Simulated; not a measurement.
**BH3O: interaction energy of a dimer with the counterpoise correction in Python**

How strongly do two molecules of BH3O bind, and how much of that is basis error? Aim: the interaction energy of a dimer with the counterpoise correction, for BH3O, run from a script. SMILES: BO.

Computed with the Python package of the program. Level of theory: PBE0/def2-SVPD.

### 1 The structure

Bond lengths: B1–O2 1.485 Å, B1–H3 1.154 Å, B1–H4 1.167 Å, O2–H5 0.996 Å. Angles: B1–O2–H5 101.9°, O2–B1–H3 119.9°, O2–B1–H4 116.5°, H3–B1–H4 123.0°.

The script holds or builds the structure itself.

### 2 The code

File dimer_bh3o.py:

```python
from dataclasses import dataclass

import dft as az


@dataclass(frozen=True)
class Settings:
    basis_set: str = "def2-SVPD"
    functional: str = "pbe0"


settings = Settings()

FIRST = [
    ("B", (-0.2698, -0.358, 0.0074)),
    ("O", (0.1188, 1.0756, 0.0196)),
    ("H", (-0.553, -0.8858, 0.9941)),
    ("H", (-0.4096, -0.8516, -1.0408)),
    ("H", (1.1135, 1.0196, 0.0198)),
]
SECOND = [
    ("B", (3.4015, 1.9147, 2.5142)),
    ("O", (2.3113, 1.8888, 1.5057)),
    ("H", (3.1726, 1.6559, 3.6156)),
    ("H", (4.4854, 2.06, 2.107)),
    ("H", (2.0586, 2.8509, 1.4505)),
]

def energy(atoms, ghosts=()):
    molecule = az.Crystal.molecule()
    for symbol, xyz in atoms:
        molecule = molecule.atom(symbol, xyz)
    calc = (
        molecule.calculation()
        .basis(gaussian=settings.basis_set)
        .functional(settings.functional)
    )
    deck = calc.input()
    if ghosts:
        deck = deck.set(az.key.basis.gaussian.ghost_atoms, [{"symbol": s, "position_ang": list(xyz)} for s, xyz in ghosts])
    return az.Session.from_dict(deck).plan().execute().report["free_energy_ev"]


def main() -> None:
    both = energy(FIRST + SECOND)
    alone = energy(FIRST) + energy(SECOND)
    ghosted = energy(FIRST, SECOND) + energy(SECOND, FIRST)
    print(f"dimer {both:.6f} eV")
    print(f"interaction, uncorrected   {(both - alone):8.3f} eV")
    print(f"interaction, counterpoise  {(both - ghosted):8.3f} eV")
    print(f"basis-set superposition    {(alone - ghosted):8.3f} eV")


if __name__ == "__main__":
    main()
```

### 3 What the engine is handed

The package turns the script's settings into the engine's input (first run):

```yaml
crystal:
  periodic: [false, false, false]
  atoms:
    - { symbol: B, position_ang: [-0.2698, -0.358, 0.0074] }
    - { symbol: O, position_ang: [0.1188, 1.0756, 0.0196] }
    - { symbol: H, position_ang: [-0.553, -0.8858, 0.9941] }
    - { symbol: H, position_ang: [-0.4096, -0.8516, -1.0408] }
    - { symbol: H, position_ang: [1.1135, 1.0196, 0.0198] }
    - { symbol: B, position_ang: [3.4015, 1.9147, 2.5142] }
    - { symbol: O, position_ang: [2.3113, 1.8888, 1.5057] }
    - { symbol: H, position_ang: [3.1726, 1.6559, 3.6156] }
    - { symbol: H, position_ang: [4.4854, 2.06, 2.107] }
    - { symbol: H, position_ang: [2.0586, 2.8509, 1.4505] }
basis:
  gaussian:
    orbitals: def2-SVPD
hamiltonian:
  xc: pbe0
```

### 4 The run

The run is started by

```sh
$ python dimer_bh3o.py
```

The program printed:

```text
dimer -5533.672202 eV
interaction, uncorrected     -0.112 eV
interaction, counterpoise    -0.088 eV
basis-set superposition       0.024 eV
```

Run time: 8.3 s. Hardware: 1 thread of Arm Neoverse V2, shared host; peak memory 0.27 GiB.

### 5 Inputs of later runs

The engine's inputs for some of the other runs:

Run 2, against run 1:

```diff
@@ -9,5 +8,0 @@
-    - { symbol: B, position_ang: [3.4015, 1.9147, 2.5142] }
-    - { symbol: O, position_ang: [2.3113, 1.8888, 1.5057] }
-    - { symbol: H, position_ang: [3.1726, 1.6559, 3.6156] }
-    - { symbol: H, position_ang: [4.4854, 2.06, 2.107] }
-    - { symbol: H, position_ang: [2.0586, 2.8509, 1.4505] }
```

Run 3, against run 1:

```diff
@@ -4,5 +3,0 @@
-    - { symbol: B, position_ang: [-0.2698, -0.358, 0.0074] }
-    - { symbol: O, position_ang: [0.1188, 1.0756, 0.0196] }
-    - { symbol: H, position_ang: [-0.553, -0.8858, 0.9941] }
-    - { symbol: H, position_ang: [-0.4096, -0.8516, -1.0408] }
-    - { symbol: H, position_ang: [1.1135, 1.0196, 0.0198] }
```

Run 5, against run 1:

```diff
@@ -4,5 +3,0 @@
-    - { symbol: B, position_ang: [-0.2698, -0.358, 0.0074] }
-    - { symbol: O, position_ang: [0.1188, 1.0756, 0.0196] }
-    - { symbol: H, position_ang: [-0.553, -0.8858, 0.9941] }
-    - { symbol: H, position_ang: [-0.4096, -0.8516, -1.0408] }
-    - { symbol: H, position_ang: [1.1135, 1.0196, 0.0198] }
@@ -16,0 +12,6 @@
+    ghost_atoms:
+      - { symbol: B, position_ang: [-0.2698, -0.358, 0.0074] }
+      - { symbol: O, position_ang: [0.1188, 1.0756, 0.0196] }
+      - { symbol: H, position_ang: [-0.553, -0.8858, 0.9941] }
+      - { symbol: H, position_ang: [-0.4096, -0.8516, -1.0408] }
+      - { symbol: H, position_ang: [1.1135, 1.0196, 0.0198] }
```

Lines on the test bed's own set-up are left out of the output.

### 6 What each run gave

One row for each of the 5 runs:

```tsv
run	system	ghost atoms	energy (eV)	SCF cycles	CPU time (s)
1	B2H6O2	not set	-5533.6722	16	2.5
2	BH3O	not set	-2766.7800	13	0.55
3	BH3O	not set	-2766.7801	13	0.56
4	BH3O	a list of 5	-2766.7901	13	2.1
5	BH3O	a list of 5	-2766.7944	13	2.1
```

Totals carry meaning only in balanced differences at one level of theory.

### 7 Outcome

```
                        quantity      value
 interaction energy, uncorrected  -0.112 eV
interaction energy, counterpoise  -0.088 eV
                   runs compared          5
```

The counterpoise correction takes away 21 % of the apparent binding. Uncorrected it is -0.112 eV, with the counterpoise correction -0.088 eV; the difference, 0.02 eV, is the superposition error. Reading the output:
- The dimer is a generated trial pose of unrelaxed monomers, not a minimum, so the figure is no binding energy, and the basis set is small.
- This level lacks the dispersion part of the attraction (electrostatics and induction are there), which can decide the sign where the interaction is weak.
